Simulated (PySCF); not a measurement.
# 2-ethyl-4-methylimidazole: a tour of settings, part 2 of 3

PySCF 2.14.0. Atoms count from 0.

### 4 J couplings: revPBE/6-31++G**

Job settings and geometry (Å):

```
{"job": {"kind": "j", "xc": "revPBE", "basis": "6-31++G**"}, "charge": 0, "multiplicity": 1}
C     -2.450653     0.659137    -0.961293
C     -2.043399    -0.369176     0.096644
C     -0.649921    -0.139608     0.562931
N     -0.293735     0.423701     1.684520
C      1.067455     0.454394     1.681063
C      1.555534    -0.101495     0.533264
C      2.934939    -0.325585     0.030374
N      0.442163    -0.478164    -0.177989
H     -1.806757     0.592167    -1.836272
H     -3.478017     0.491510    -1.275055
H     -2.371348     1.662861    -0.552026
H     -2.703477    -0.287612     0.959692
H     -2.129474    -1.377968    -0.317245
H      1.607493     0.874919     2.505318
H      3.651343     0.117958     0.715544
H      3.066299     0.125422    -0.953751
H      3.149195    -1.391985    -0.053469
H      0.443603    -0.924158    -1.080565
```

With the program's defaults for keys left out, this is: revPBE/6-31++G** indirect spin-spin coupling, non-relativistic, gas phase.

Standard output:

```text
coarse grid: 14840 points
cycle   1  E = -344.0698124266  dE =  1.056e+00  |g| = 6.411e-01  |ddm| = 5.647e+00
cycle   2  E = -343.7940317117  dE =  2.758e-01  |g| = 1.204e+00  |ddm| = 1.018e+01
cycle   3  E = -344.1600404792  dE = -3.660e-01  |g| = 3.460e-01  |ddm| = 7.658e+00
cycle   4  E = -344.1882314819  dE = -2.819e-02  |g| = 5.347e-02  |ddm| = 9.516e-01
cycle   5  E = -344.1887269484  dE = -4.955e-04  |g| = 3.005e-02  |ddm| = 2.730e-01
cycle   6  E = -344.1889240075  dE = -1.971e-04  |g| = 1.131e-02  |ddm| = 8.867e-02
cycle   7  E = -344.1889551875  dE = -3.118e-05  |g| = 2.603e-03  |ddm| = 4.889e-02
cycle   8  E = -344.1889568965  dE = -1.709e-06  |g| = 6.381e-04  |ddm| = 1.329e-02
final grid: 142952 points
cycle   9  E = -344.0910996704  dE = -6.632e-05  |g| = 1.413e-02  |ddm| = 3.915e-01
cycle  10  E = -344.0910461832  dE =  5.349e-05  |g| = 1.993e-02  |ddm| = 1.393e-01
cycle  11  E = -344.0911526323  dE = -1.064e-04  |g| = 1.849e-03  |ddm| = 8.819e-02
cycle  12  E = -344.0911533294  dE = -6.972e-07  |g| = 6.173e-04  |ddm| = 4.801e-03
cycle  13  E = -344.0911534023  dE = -7.289e-08  |g| = 2.441e-04  |ddm| = 2.301e-03
cycle  14  E = -344.0911534166  dE = -1.427e-08  |g| = 6.018e-05  |ddm| = 7.126e-04
cycle  15  E = -344.0911534174  dE = -7.628e-10  |g| = 2.593e-05  |ddm| = 2.860e-04
converged SCF energy = -344.0911534174

Indirect spin-spin couplings (Hz)
  i      j    bonds     total        FC       PSO       DSO        SD
  0 C    1 C    1     43.148    43.006    -0.050     0.191         -
  0 C    2 C    2     -2.836    -2.733    -0.165     0.062         -
  0 C    3 N    3     -0.708    -0.698    -0.004     0.010    -0.017
  0 C    4 C    4     -0.355    -0.349     0.049    -0.054         -
  0 C    5 C    4      0.820     0.834     0.031    -0.044         -
  0 C    6 C    5     -0.290    -0.281     0.027    -0.036         -
  0 C    7 N    3     -0.204    -0.206     0.015    -0.005    -0.008
  0 C    8 H    1    138.219   136.563     0.972     0.684         -
  0 C    9 H    1    136.351   134.747     0.979     0.626         -
  0 C   10 H    1    142.793   141.296     0.835     0.662         -
  0 C   11 H    2     -3.799    -3.833     0.213    -0.179         -
  0 C   12 H    2     -3.355    -3.387     0.209    -0.176         -
  0 C   15 H    6      0.765     0.781     0.043    -0.059         -
  0 C   16 H    6      0.782     0.821     0.112    -0.151         -
  0 C   17 H    4     -0.183    -0.213    -0.016     0.046         -
  1 C    2 C    1     70.070    70.782    -1.028     0.316         -
  1 C    3 N    2     -6.509    -6.673     0.187     0.004    -0.026
  1 C    4 C    3      5.101     5.172     0.018    -0.090         -
  1 C    5 C    3      0.561     0.630     0.010    -0.079         -
  1 C    7 N    2     -3.312    -3.473     0.172    -0.005    -0.005
  1 C    8 H    2     -3.168    -3.208     0.171    -0.131         -
  1 C    9 H    2     -2.871    -2.911     0.195    -0.155         -
  1 C   10 H    2     -3.079    -3.134     0.176    -0.121         -
  1 C   11 H    1    153.321   151.792     0.611     0.918         -
  1 C   12 H    1    143.746   141.985     0.825     0.936         -
  1 C   13 H    4     -0.152    -0.025     0.249    -0.376         -
  1 C   14 H    5      0.328     0.403     0.178    -0.252         -
  1 C   15 H    5     -0.319    -0.270     0.124    -0.173         -
  1 C   16 H    5     -0.380    -0.330     0.125    -0.174         -
  1 C   17 H    3     -0.106    -0.068    -0.041     0.003         -
  2 C    3 N    1     -8.506   -12.191     4.507    -0.125    -0.698
  2 C    4 C    2     -2.626    -2.596    -0.045     0.015         -
  2 C    5 C    2     10.073    10.196    -0.153     0.030         -
  2 C    6 C    3      2.888     2.972    -0.002    -0.081         -
  2 C    7 N    1    -17.782   -20.216     2.792    -0.144    -0.213
  2 C    8 H    3      1.811     1.768    -0.154     0.197         -
  2 C    9 H    3      8.926     9.034     0.193    -0.301         -
  2 C   10 H    3      1.851     1.761    -0.148     0.238         -
  2 C   11 H    2     -5.424    -5.359    -0.217     0.152         -
  2 C   12 H    2     -5.952    -5.924    -0.162     0.133         -
  2 C   13 H    3      9.698    10.003     0.304    -0.610         -
  2 C   15 H    4      0.789     0.901     0.145    -0.257         -
  2 C   16 H    4      1.038     1.149     0.145    -0.256         -
  2 C   17 H    2      3.311     4.479    -0.674    -0.494         -
  3 N    4 C    1     -5.842    -8.772     3.209    -0.108    -0.170
  3 N    5 C    2      1.407     0.958     0.325     0.002     0.121
  3 N    6 C    3      0.189     0.126     0.049     0.037    -0.024
  3 N    7 N    2     -1.370    -1.047    -0.413    -0.002     0.092
  3 N   11 H    3     -1.192    -1.322     0.192    -0.072     0.010
  3 N   12 H    3     -2.008    -2.168    -0.003     0.154     0.008
  3 N   13 H    2     -7.914    -8.584     0.558     0.124    -0.013
  3 N   14 H    4      0.168     0.075    -0.016     0.118    -0.010
  3 N   15 H    4      0.360     0.260    -0.048     0.138     0.010
  3 N   16 H    4      0.362     0.265    -0.045     0.133     0.009
  3 N   17 H    3      0.941     0.471     0.115     0.321     0.034
  4 C    5 C    1     84.486    90.133    -5.958     0.311         -
  4 C    6 C    2      2.748     2.966    -0.189    -0.029         -
  4 C    7 N    2     -6.371    -6.039    -0.060    -0.010    -0.262
  4 C    9 H    5      0.193     0.285     0.205    -0.297         -
  4 C   11 H    4     -0.463    -0.345     0.191    -0.309         -
  4 C   13 H    1    189.774   188.611     0.082     1.081         -
  4 C   14 H    3      2.498     2.668    -0.268     0.098         -
  4 C   15 H    3      4.110     4.256     0.178    -0.323         -
  4 C   16 H    3      3.974     4.110     0.151    -0.287         -
  4 C   17 H    3      6.644     6.995     0.404    -0.755         -
  5 C    6 C    1     57.307    57.878    -0.828     0.257         -
  5 C    7 N    1    -23.722   -25.874     2.357    -0.134    -0.071
  5 C   11 H    4      0.427     0.618     0.160    -0.350         -
  5 C   12 H    4      0.378     0.490     0.155    -0.267         -
  5 C   13 H    2     12.548    13.664    -0.773    -0.344         -
  5 C   14 H    2     -3.438    -3.340    -0.117     0.019         -
  5 C   15 H    2     -7.360    -7.357    -0.006     0.002         -
  5 C   16 H    2     -7.424    -7.438     0.011     0.003         -
  5 C   17 H    2      4.142     5.112    -0.439    -0.531         -
  6 C    7 N    2     -1.706    -1.863     0.163     0.001    -0.006
  6 C   11 H    5      0.203     0.284     0.182    -0.263         -
  6 C   12 H    5     -0.155    -0.107     0.124    -0.172         -
  6 C   13 H    3      0.506     0.565     0.065    -0.124         -
  6 C   14 H    1    145.535   143.923     0.942     0.670         -
  6 C   15 H    1    141.643   139.937     1.023     0.684         -
  6 C   16 H    1    142.052   140.362     1.011     0.680         -
  6 C   17 H    3      0.469     0.500     0.004    -0.036         -
  7 N   11 H    3     -2.326    -2.391    -0.085     0.166    -0.015
  7 N   12 H    3     -0.629    -0.664     0.078    -0.051     0.009
  7 N   13 H    3     -1.710    -1.826    -0.111     0.239    -0.013
  7 N   14 H    3     -3.533    -3.607    -0.078     0.170    -0.018
  7 N   15 H    3     -0.676    -0.717     0.062    -0.020    -0.000
  7 N   16 H    3     -0.412    -0.453     0.049    -0.002    -0.006
  7 N   17 H    1    -88.536   -85.984    -1.836    -0.496    -0.221
  8 H    9 H    2    -14.341   -13.794     2.073    -2.620         -
  8 H   10 H    2    -14.375   -13.855     1.954    -2.474         -
  8 H   11 H    3     12.270    13.158     1.884    -2.772         -
  8 H   12 H    3      3.506     3.571     0.331    -0.396         -
  8 H   13 H    6     -0.343    -0.011     0.656    -0.989         -
  8 H   14 H    7     -0.174    -0.004     0.384    -0.554         -
  8 H   17 H    5      0.546     0.041    -1.152     1.657         -
  9 H   10 H    2    -14.709   -14.117     2.077    -2.669         -
  9 H   11 H    3      3.195     3.312     0.334    -0.451         -
  9 H   12 H    3      2.764     2.876     0.346    -0.458         -
  9 H   13 H    6     -0.286     0.046     0.744    -1.076         -
  9 H   14 H    7     -0.233     0.006     0.561    -0.801         -
  9 H   17 H    5     -0.278    -0.072     0.509    -0.715         -
 10 H   11 H    3      3.276     3.342     0.305    -0.371         -
 10 H   12 H    3     11.916    12.804     1.889    -2.777         -
 10 H   13 H    6     -0.210    -0.007     0.407    -0.609         -
 10 H   14 H    7     -0.168     0.002     0.374    -0.544         -
 10 H   16 H    7     -0.237    -0.029     0.489    -0.697         -
 10 H   17 H    5     -0.213     0.027     0.522    -0.761         -
 11 H   12 H    2    -14.768   -14.364     1.727    -2.131         -
 11 H   13 H    5     -0.202     0.138     0.753    -1.094         -
 11 H   14 H    6     -0.216     0.077     0.652    -0.944         -
 11 H   16 H    6     -0.184     0.078     0.583    -0.845         -
 11 H   17 H    4     -0.709    -0.132     1.222    -1.799         -
 12 H   13 H    5     -0.287     0.192     0.973    -1.452         -
 12 H   14 H    6     -0.264     0.013     0.633    -0.910         -
 12 H   15 H    6      0.284     0.447     0.405    -0.568         -
 12 H   16 H    6      0.466     0.561     0.213    -0.308         -
 13 H   15 H    4     -1.745    -1.325     0.867    -1.287         -
 13 H   16 H    4     -1.907    -1.533     0.768    -1.143         -
 13 H   17 H    4      0.660     1.579     1.746    -2.665         -
 14 H   15 H    2    -15.732   -15.179     2.066    -2.618         -
 14 H   16 H    2    -15.928   -15.388     2.071    -2.611         -
 14 H   17 H    4     -0.810    -0.236     1.240    -1.815         -
 15 H   16 H    2    -16.382   -15.937     2.096    -2.541         -
```

Wall time 68 s (1 thread of Intel Xeon Platinum 8259CL at 2.50GHz, shared host); peak memory 0.74 GiB.

The basis is not made for couplings: without tight functions at the nuclei these values are rough.

A choice of the couplings up to four bonds, sorted by the number of bonds, with means over like pairs; isotopes 13C, 1H, 15N:

```
   pair  bonds  J (Hz)  Fermi contact (Hz)  dihedral (°)
 C4–H13      1   189.8               188.6             –
 C1–H11      1   148.5               146.9             –
 C6–H14      1   143.1               141.4             –
  C0–H8      1   139.1               137.5             –
 N7–H17      1   -88.5               -86.0             –
  C4–C5      1    84.5                90.1             –
  C1–C2      1    70.1                70.8             –
  C5–C6      1    57.3                57.9             –
  C0–C1      1    43.1                43.0             –
H14–H15      2   -16.0               -15.5             –
H11–H12      2   -14.8               -14.4             –
  H8–H9      2   -14.5               -13.9             –
 C5–H13      2    12.5                13.7             –
  C2–C5      2    10.1                10.2             –
 N3–H13      2    -7.9                -8.6             –
  C1–N3      2    -6.5                -6.7             –
  C4–N7      2    -6.4                -6.0             –
 C5–H14      2    -6.1                -6.0             –
 C2–H13      3     9.7                10.0          -180
 C4–H17      3     6.6                 7.0          -180
 H8–H11      3     6.2                 6.5             –
  C1–C4      3     5.1                 5.2          -179
  C2–H8      3     4.2                 4.2             –
 C4–H14      3     3.5                 3.7             –
  C2–C6      3     2.9                 3.0           180
 N7–H13      3    -1.7                -1.8          -180
 N3–H11      3    -1.6                -1.7             –
H13–H15      4    -1.2                -1.0             –
```

Means hide unlike values in this fixed geometry: H8–H11 from 2.8 to 12.3 Hz; C2–H8 from 1.8 to 8.9 Hz. They hold only if the pairs exchange fast.

The spin-dipole term was solved for some atoms only; pairs without it lack that part.

Quadrupole couplings from the field gradients of the same density:

```
atom  isotope  eQq/h (MHz)     η
  N3      14N       -3.539  0.10
  N7      14N       -3.000  0.26
```

Shifts (PBE0/pcSseg-1, scaled to CDCl3 for protons on carbon, raw for the others) and these couplings together give the proton spectrum at 300 MHz below.

¹H NMR δ 7.72 (br s, 1H), 6.46 (q, J = 1.2 Hz, 1H), 2.65 (q, J = 6.2 Hz, 2H), 2.30 (d, J = 1.2 Hz, 3H), 1.22 (t, J = 6.2 Hz, 3H). The letters are first-order; like nuclei with unlike couplings give more lines.

### 5 TDDFT and polarisability: PBE0/def2-SVPD

The job, as its differences from that of step 4:

```diff
@@ -1,2 +1,2 @@
-{"job": {"kind": "j", "xc": "revPBE", "basis": "6-31++G**"}, "charge": 0, "multiplicity": 1}
+{"job": {"kind": "uv", "xc": "PBE0", "basis": "def2-SVPD", "nstates": 6, "ntriplets": 0, "tda": false}, "charge": 0, "multiplicity": 1}
 C     -2.450653     0.659137    -0.961293
```

With the program's defaults for keys left out, this is: TDDFT PBE0/def2-SVPD, vertical, gas phase, core orbitals frozen in the response.

Standard output:

```text
coarse grid: 14840 points
cycle   1  E = -343.4322459260  dE =  1.269e+00  |g| = 4.842e-01  |ddm| = 7.190e+00
cycle   2  E = -343.3645166054  dE =  6.773e-02  |g| = 7.376e-01  |ddm| = 3.942e+00
cycle   3  E = -343.4936360820  dE = -1.291e-01  |g| = 1.473e-01  |ddm| = 2.920e+00
cycle   4  E = -343.4983797809  dE = -4.744e-03  |g| = 3.627e-02  |ddm| = 3.004e-01
cycle   5  E = -343.4986803522  dE = -3.006e-04  |g| = 1.003e-02  |ddm| = 9.974e-02
cycle   6  E = -343.4987011642  dE = -2.081e-05  |g| = 4.161e-03  |ddm| = 2.517e-02
cycle   7  E = -343.4987051852  dE = -4.021e-06  |g| = 7.794e-04  |ddm| = 7.517e-03
final grid: 142952 points
cycle   8  E = -343.5414158200  dE = -4.575e-05  |g| = 8.000e-03  |ddm| = 1.494e-01
cycle   9  E = -343.5414131911  dE =  2.629e-06  |g| = 8.745e-03  |ddm| = 4.037e-02
cycle  10  E = -343.5414325247  dE = -1.933e-05  |g| = 8.414e-04  |ddm| = 2.078e-02
cycle  11  E = -343.5414326884  dE = -1.637e-07  |g| = 2.391e-04  |ddm| = 2.220e-03
cycle  12  E = -343.5414327011  dE = -1.269e-08  |g| = 8.468e-05  |ddm| = 7.391e-04
cycle  13  E = -343.5414327027  dE = -1.565e-09  |g| = 2.672e-05  |ddm| = 1.944e-04
cycle  14  E = -343.5414327029  dE = -1.563e-10  |g| = 9.390e-06  |ddm| = 6.410e-05
converged SCF energy = -343.5414327029

Static polarisability (au): isotropic 84.350, principal 62.566 83.201 107.285

Singlet excitations
state   eV       nm        f      main configurations
  1   5.4359    228.1   0.00997   H->L 0.95
  2   6.0381    205.3   0.17547   H->L+1 0.82, H->L+2 0.12
  3   6.3241    196.1   0.10353   H->L+2 0.77, H->L+1 0.11, H->L+3 0.09
  4   6.5332    189.8   0.00498   H-1->L+1 0.67, H-1->L 0.22
  5   6.7129    184.7   0.01253   H->L+3 0.69, H->L+4 0.12, H->L+2 0.09
  6   6.8806    180.2   0.02979   H->L+4 0.61, H->L+3 0.16, H->L+5 0.15
```

Run time: 70 s. Hardware: 1 thread of Intel Xeon Platinum 8259CL at 2.50GHz, shared host; peak memory 0.97 GiB.

Frontier orbitals and where they lie:

```
orbital     eV                       atoms
 HOMO−3  -9.88  C1 25 %, C0 24 %, H12 11 %
 HOMO−2  -7.96   N3 34 %, N7 32 %, C4 15 %
 HOMO−1  -7.43    N3 66 %, C4 11 %, C2 9 %
   HOMO  -6.09   C5 26 %, C4 22 %, C2 18 %
   LUMO   0.40   H17 22 %, C6 10 %, C0 9 %
 LUMO+1   0.75   C2 14 %, C5 13 %, N7 12 %
 LUMO+2   1.14  C6 19 %, H16 12 %, C0 10 %
```

With each of the 6 states as a Gaussian band of 0.4 eV half-width at 1/e, the curve within the window shown has maxima at 202 nm (ε 10,000) L/(mol cm). Beyond the last state computed it falls off for lack of states. The curve at chosen wavelengths:

| nm | ε (L/mol/cm) |
| --- | --- |
| 173 | 876 |
| 176 | 1423 |
| 180 | 2289 |
| 183 | 3075 |
| 186 | 4081 |
| 190 | 5854 |
| 193 | 7385 |
| 196 | 8820 |
| 200 | 10065 |
| 203 | 10219 |
| 206 | 9654 |
| 210 | 8036 |
| 213 | 6499 |
| 216 | 4968 |
| 219 | 3625 |
| 223 | 2268 |
| 226 | 1570 |
| 229 | 1092 |
| 233 | 691 |
| 236 | 500 |
| 239 | 366 |
| 243 | 240 |
| 246 | 172 |
| 249 | 121 |
| 253 | 73 |
| 256 | 48 |

Ground-state properties from the same run:

```
           property  computed
  dipole moment (D)      3.71
polarisability (Å³)     12.50
 HOMO–LUMO gap (eV)      6.49
      −ε(HOMO) (eV)      6.09
```

(Continued in part 3 of 3.)
